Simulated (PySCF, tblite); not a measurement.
# C₆H₅BrCl radical: geometry, infrared bands and EPR parameters

What infrared bands and EPR parameters should C₆H₅BrCl radical (`ClC1=CC=C(Br)[CH]C1`) show?

Programs: tblite 0.8.0 and PySCF 2.14.0, with density-fitted response routines of our own. Each step states its level of theory. These are calculated values for one molecule in the gas phase, unless marked as measured. Atoms are numbered from 0 throughout.

## 1. The molecule as given

13 atoms, charge 0, multiplicity 2; geometry from: force field or distance geometry start.

Bonds of the start (Å): Cl0–C1 1.77, C1–C2 1.31, C2–C3 1.44, C3–C4 1.33, C4–Br5 1.92, C4–C6 1.44, C6–C7 1.47, C7–C1 1.46, C2–H8 1.10, C3–H9 1.05, C6–H10 1.13, C7–H11 1.13, C7–H12 1.14.

## 2. Relaxing the molecule with GFN2-xTB

Job settings and geometry (Å):

```
{"job": {"kind": "relax", "xc": "GFN2-xTB", "basis": "xTB"}, "charge": 0, "multiplicity": 2}
Cl    -2.446300     1.674100     0.659700
C     -0.984600     0.745900     0.286000
C      0.071700     1.451100    -0.029800
C      1.295800     0.763700    -0.351200
C      1.269400    -0.560700    -0.259900
Br     2.925500    -1.438500    -0.689600
C      0.149400    -1.400700     0.086800
C     -1.100400    -0.706900     0.410700
H     -0.001700     2.544700    -0.069100
H      2.184000     1.262500    -0.614300
H     -0.029900    -2.250900    -0.634300
H     -1.429200    -0.970800     1.463600
H     -1.908300    -1.113000    -0.276300
```

Command:

```bash
$ OMP_NUM_THREADS=1 python probes_run.py task.json out
```

This one command runs all jobs of the session in turn.

The log of the run:

```text
step      E/eV     max force
  0    -651.30682    3.548
  1    -651.68464    1.757
  2    -651.78882    1.309
  3    -651.93347    1.101
  4    -652.03714    0.698
  5    -652.07817    0.597
  6    -652.11445    0.497
  7    -652.15166    0.408
  8    -652.18104    0.470
  9    -652.19885    0.323
 10    -652.20731    0.238
 11    -652.21358    0.234
 12    -652.22031    0.205
 13    -652.22609    0.182
 14    -652.22906    0.129
 15    -652.23124    0.133
 16    -652.23400    0.147
 17    -652.23663    0.136
 18    -652.23855    0.114
 19    -652.24011    0.118
 20    -652.24166    0.130
 21    -652.24334    0.103
 22    -652.24479    0.089
 23    -652.24592    0.079
 24    -652.24698    0.090
 25    -652.24801    0.082
 26    -652.24878    0.066
 27    -652.24924    0.057
 28    -652.24956    0.050
 29    -652.24986    0.044
 30    -652.25017    0.055
 31    -652.25048    0.056
 32    -652.25076    0.044
 33    -652.25100    0.042
 34    -652.25115    0.037
 35    -652.25123    0.025
 36    -652.25129    0.022
 37    -652.25135    0.030
 38    -652.25142    0.036
 39    -652.25151    0.036
 40    -652.25163    0.031
 41    -652.25183    0.038
 42    -652.25210    0.047
 43    -652.25243    0.051
 44    -652.25277    0.060
 45    -652.25308    0.049
 46    -652.25329    0.035
 47    -652.25340    0.024
 48    -652.25346    0.021
 49    -652.25351    0.018
 50    -652.25355    0.018
 51    -652.25358    0.013
 52    -652.25359    0.009
```

Along the way: (not every step is listed)

| step | energy from step 0 (eV) | largest force (eV/Å) |
| --- | --- | --- |
| 0 | 0.0000 | 3.5482 |
| 1 | -0.3778 | 1.7571 |
| 2 | -0.4820 | 1.3090 |
| 3 | -0.6267 | 1.1009 |
| 4 | -0.7303 | 0.6984 |
| 5 | -0.7713 | 0.5971 |
| 6 | -0.8076 | 0.4966 |
| 7 | -0.8448 | 0.4081 |
| 8 | -0.8742 | 0.4703 |
| 11 | -0.9068 | 0.2340 |
| 14 | -0.9222 | 0.1294 |
| 17 | -0.9298 | 0.1365 |
| 20 | -0.9348 | 0.1305 |
| 23 | -0.9391 | 0.0786 |
| 26 | -0.9420 | 0.0664 |
| 29 | -0.9430 | 0.0439 |
| 32 | -0.9439 | 0.0439 |
| 35 | -0.9444 | 0.0253 |
| 38 | -0.9446 | 0.0364 |
| 41 | -0.9450 | 0.0381 |
| 44 | -0.9460 | 0.0602 |
| 47 | -0.9466 | 0.0240 |
| 48 | -0.9466 | 0.0205 |
| 49 | -0.9467 | 0.0179 |
| 50 | -0.9467 | 0.0184 |
| 51 | -0.9468 | 0.0127 |
| 52 | -0.9468 | 0.0088 |

Distances of close pairs at the start and the end, largest changes first:

| bond | before (Å) | after (Å) | change (Å) |
| --- | --- | --- | --- |
| C4–C6 | 1.442 | 1.353 | -0.089 |
| C3–C4 | 1.328 | 1.404 | +0.077 |
| C1–C2 | 1.309 | 1.361 | +0.052 |
| Cl0–C1 | 1.771 | 1.720 | -0.051 |
| C6–H10 | 1.129 | 1.078 | -0.051 |
| C2–C3 | 1.440 | 1.399 | -0.041 |
| C7–H12 | 1.136 | 1.101 | -0.034 |
| C7–H11 | 1.134 | 1.101 | -0.033 |

The final coordinates are the input of the step that follows.

## 3. Vibrational analysis with GFN2-xTB

Job settings and geometry (Å):

```
{"job": {"kind": "ir", "xc": "GFN2-xTB", "basis": "xTB"}, "charge": 0, "multiplicity": 2}
Cl    -2.483241     1.646019     0.726702
C     -1.044988     0.800368     0.307284
C      0.093203     1.478659    -0.003203
C      1.265769     0.797012    -0.345569
C      1.249817    -0.607183    -0.364848
Br     2.865412    -1.510713    -0.836689
C      0.150327    -1.337527    -0.066891
C     -1.139238    -0.687797     0.308930
H      0.098127     2.557782     0.013624
H      2.163331     1.338145    -0.589886
H      0.170669    -2.415510    -0.090541
H     -1.458211    -1.043182     1.301328
H     -1.935368    -1.015587    -0.377968
```

The log of the run:

```text
mode    cm-1     km/mol
  1      63.0      2.83
  2     180.1      1.88
  3     194.6      0.50
  4     235.2      1.37
  5     267.3      0.81
  6     306.7      0.05
  7     396.2      3.71
  8     457.8      1.98
  9     514.7      2.55
 10     558.0      0.12
 11     697.3      0.12
 12     721.0     29.49
 13     754.8      0.04
 14     866.5      3.72
 15     910.4      0.13
 16     932.5     55.65
 17     997.0     40.05
 18    1030.1     23.10
 19    1091.7     13.25
 20    1113.5      0.95
 21    1158.3      2.57
 22    1252.1      0.69
 23    1293.8      8.59
 24    1336.2     19.40
 25    1373.7      3.43
 26    1417.1     16.09
 27    1493.1     56.92
 28    1577.8      2.38
 29    2817.4      3.69
 30    2872.1     14.68
 31    3095.6     13.61
 32    3102.8     11.86
 33    3129.6      5.55
```

Which atoms move in the most intense modes:

| cm⁻¹ | km/mol | atoms |
| --- | --- | --- |
| 721 | 29.5 | H9 39 %, H10 35 % |
| 932 | 55.6 | C7 23 %, C4 22 %, C2 22 %, C3 11 % |
| 997 | 40.0 | C1 43 %, C6 17 %, C7 17 % |
| 1030 | 23.1 | C4 16 %, H12 13 %, H11 13 %, C7 12 % |
| 1336 | 19.4 | H8 18 %, H10 17 %, C1 16 %, C7 15 % |
| 1417 | 16.1 | H12 44 %, H11 44 % |
| 1493 | 56.9 | C1 26 %, C6 21 %, C2 17 %, C4 13 % |
| 2872 | 14.7 | H11 49 %, H12 47 % |

## 4. g tensor and hyperfine couplings: B3LYP/def2-TZVP-core+pcH-1

Same as in step 3 but for these lines:

```diff
@@ -1,2 +1,2 @@
-{"job": {"kind": "ir", "xc": "GFN2-xTB", "basis": "xTB"}, "charge": 0, "multiplicity": 2}
+{"job": {"kind": "epr", "basis": "pcH-1"}, "charge": 0, "multiplicity": 2}
 Cl    -2.483241     1.646019     0.726702
```

With the program's defaults for keys left out, this is: UKS B3LYP, def2-TZVP-core on Br, pcH-1 on C Cl H, non-relativistic, mean-field spin-orbit, GIAO.

The log of the run:

```text
UKS, coarse grid
  cycle   1  E = -3265.94428525  |g| = 1.58e+00
  cycle   2  E = -3265.92311675  |g| = 6.41e-01
  cycle   3  E = -3265.92272832  |g| = 4.64e-01
  cycle   4  E = -3266.00352540  |g| = 1.39e-01
  cycle   5  E = -3266.01263103  |g| = 2.93e-02
  cycle   6  E = -3266.01306761  |g| = 1.39e-02
  cycle   7  E = -3266.01320669  |g| = 5.58e-03
  cycle   8  E = -3266.01324169  |g| = 3.28e-03
  cycle   9  E = -3266.01325945  |g| = 1.54e-03
  cycle  10  E = -3266.01326236  |g| = 4.33e-04
UKS, final grid
  cycle   1  E = -3266.01326745  |g| = 3.60e-04
  cycle   2  E = -3266.01326739  |g| = 5.17e-04
  cycle   3  E = -3266.01326751  |g| = 6.75e-05
  cycle   4  E = -3266.01326752  |g| = 4.46e-05
  cycle   5  E = -3266.01326752  |g| = 1.64e-05
E = -3266.01326752 Eh   <S^2> = 0.7869 (exact 0.7500)
g shifts (ppm)      1          2          3
  rmc          -150       -150       -150
  gc             -4         28         26
  oz_so         437        951       1012
  total         283        829        889
hyperfine (MHz)  atom isotope    a_iso     a_fc   dipolar eigenvalues
    0  35Cl       1.74       1.81    -12.49     -6.87     19.36
    1   13C      46.96      46.73    -37.17    -35.34     72.51
    2   13C     -37.24     -37.29    -24.32     10.50     13.82
    3   13C      48.10      48.25    -43.71    -41.35     85.05
    4   13C     -43.96     -43.56    -24.66     10.69     13.97
    5  79Br      -3.98      -5.73    -22.92      4.33     18.59
    6   13C      36.32      36.34    -33.19    -31.16     64.35
    7   13C     -33.50     -33.53     -1.23     -0.26      1.49
    8    1H      10.29      10.28     -4.01     -1.17      5.18
    9    1H     -36.62     -36.60    -21.21     -0.06     21.26
   10    1H     -27.45     -27.45    -15.51     -1.19     16.70
   11    1H     148.36     148.35     -3.90     -0.36      4.26
   12    1H     147.88     147.88     -3.90     -0.36      4.25
```

Wall time 4.7 min (1 thread of Arm Neoverse V1, shared host); peak memory 1.4 GiB.

Principal g values 2.00260, 2.00315, 2.00321; g(iso) = 2.00299, against 2.00232 for a free electron.

Mean a(iso) over the nuclei that a row names, and the largest dipolar term of the row (other rows stand at the frozen geometry):

| nuclei | isotope | a(iso) (MHz) | a(iso) (G, at g = 2.0023) | largest dipolar term (MHz) |
| --- | --- | --- | --- | --- |
| H11, H12 | 1H | 148.1 | 52.9 | 4.3 |
| C3 | 13C | 48.1 | 17.2 | 85.1 |
| C1 | 13C | 47.0 | 16.8 | 72.5 |
| C4 | 13C | -44.0 | -15.7 | -24.7 |
| C2 | 13C | -37.2 | -13.3 | -24.3 |
| H9 | 1H | -36.6 | -13.1 | 21.3 |
| C6 | 13C | 36.3 | 13.0 | 64.4 |
| C7 | 13C | -33.5 | -12.0 | 1.5 |
| H10 | 1H | -27.4 | -9.8 | 16.7 |
| H8 | 1H | 10.3 | 3.7 | 5.2 |
| Br5 | 79Br | -4.0 | -1.4 | -22.9 |
| Cl0 | 35Cl | 1.7 | 0.6 | 19.4 |

Mulliken spin populations:

Cl0 0.03; C1 0.41; C2 -0.21; C3 0.55; C4 -0.20; Br5 0.00; C6 0.42; C7 -0.08; H8 0.01; H9 -0.03; H10 -0.02; H11 0.06; H12 0.06

In first order the couplings over 0.8 MHz of 1H, 79Br, 35Cl give 378 distinct lines over 138.4 G, if the averaged nuclei exchange fast.

The fields below are evaluated on a grid from the run's orbitals.

ELF in a plane through or near 11 of the atoms.

Values, 10 rows by 14 columns:
```
0.00 0.00 0.00 0.00 0.00 0.00 0.00 0.00 0.00 0.00 0.00 0.00 0.00 0.00
0.00 0.00 0.00 0.00 0.00 0.00 0.00 0.00 0.00 0.00 0.00 0.00 0.00 0.00
0.00 0.00 0.04 0.09 0.01 0.97 0.97 0.02 0.04 0.02 0.00 0.00 0.00 0.00
0.00 0.05 0.63 0.85 0.15 0.77 0.90 0.45 0.62 0.28 0.01 0.00 0.00 0.00
0.00 0.13 0.65 0.58 0.64 0.67 0.33 0.86 0.16 0.14 0.37 0.58 0.08 0.00
0.00 0.23 0.81 0.35 0.66 0.38 0.48 0.12 0.12 0.76 0.18 0.87 0.22 0.00
0.00 0.04 0.48 0.31 0.15 0.77 0.35 0.39 0.64 0.25 0.84 0.81 0.12 0.00
0.00 0.00 0.00 0.00 0.95 1.00 0.14 0.91 1.00 0.03 0.47 0.31 0.01 0.00
0.00 0.00 0.00 0.00 0.05 0.18 0.00 0.65 0.94 0.03 0.00 0.00 0.00 0.00
0.00 0.00 0.00 0.00 0.00 0.00 0.00 0.00 0.00 0.00 0.00 0.00 0.00 0.00
```
The map spans 11.8 Å across and 10.1 Å up, centred on the molecule. Atoms in the plane (x, y in Å): Cl0 (3.0, -0.7), C1 (1.3, -0.4), C2 (0.4, -1.4), C3 (-1.0, -1.2), C4 (-1.4, 0.1), Br5 (-3.3, 0.4), C6 (-0.6, 1.2), C7 (0.9, 1.0), H8 (0.8, -2.4), H9 (-1.7, -2.0), H10 (-1.0, 2.2).

log10 of the density (e/Å³) in the same plane.

Ten even steps from ' ' (-4.0) to '@' (2.4):
```
                                                        
                                                        
                    ........                            
            ......::::----::::........                  
      ..::::::::::--========--------::::..              
    ..::----------==++****++========--::::..            
  ..::--============++******++++++++==--::::....        
  ::--==++++**++++==++**%%**********++------::::..      
..::--==++##%%****++****************++========--::..    
..::--++**##@@##****%%****++++******++++****++==--::..  
..::--==++******++**##**++++++**####**********==--::..  
..::--====++++++==++********************%%%%**++--::..  
....::::----======++**##****%%##**++++******++==--::..  
    ..::::::----==****************++==++++++==--::..    
        ....::--==++++++==++++****==----------::..      
            ..::--======--==++++++==--::::::::..        
              ....::::::::::--------::......            
                          ....::::..                    
                                                        
                                                        
```
The map spans 11.8 Å across and 10.1 Å up, centred on the molecule. Atoms in the plane (x, y in Å): Cl0 (3.0, -0.7), C1 (1.3, -0.4), C2 (0.4, -1.4), C3 (-1.0, -1.2), C4 (-1.4, 0.1), Br5 (-3.3, 0.4), C6 (-0.6, 1.2), C7 (0.9, 1.0), H8 (0.8, -2.4), H9 (-1.7, -2.0), H10 (-1.0, 2.2).

On the surface of density 0.002 e/bohr³ the electrostatic potential runs from -0.50 V near Br5 to 1.08 V near H10.

The spin density lies nearest to C1, C3 about 22 % each; C6 19 %; C2, C4 about 7 % each (beta excess).

## 5. Summary of results

```
                                 quantity                      value
strongest single infrared mode (GFN2-xTB)       1493 cm⁻¹, 57 km/mol
             zero-point energy (GFN2-xTB)              54.6 kcal/mol
                           g(iso) (B3LYP)                    2.00299
                                     ⟨S²⟩         0.787 (exact 0.75)
       largest a(iso) (averaged by class)  1H on H11, H12, 148.1 MHz
    surface potential, least and greatest         -0.50 V and 1.08 V
```

Over 52 steps the energy fell by 0.947 eV; of the close pairs, C4–C6 changed most, 1.442 to 1.353 Å. All 33 modes are real, so the xTB geometry is a minimum. The strongest single mode, at 1493 cm⁻¹, is spread over several atoms, C1, C6, C2, C4 among them. Unscaled tight-binding wavenumbers are off by several per cent, some by more. Its intensities can rank the bands wrongly. The largest spin populations lie on C3 (0.55 e), C6 (0.42 e), C1 (0.41 e). The isotropic g lies 0.7 ppt above the free-electron value. The hyperfine terms hold no scalar relativity, which the heavier nuclei need.
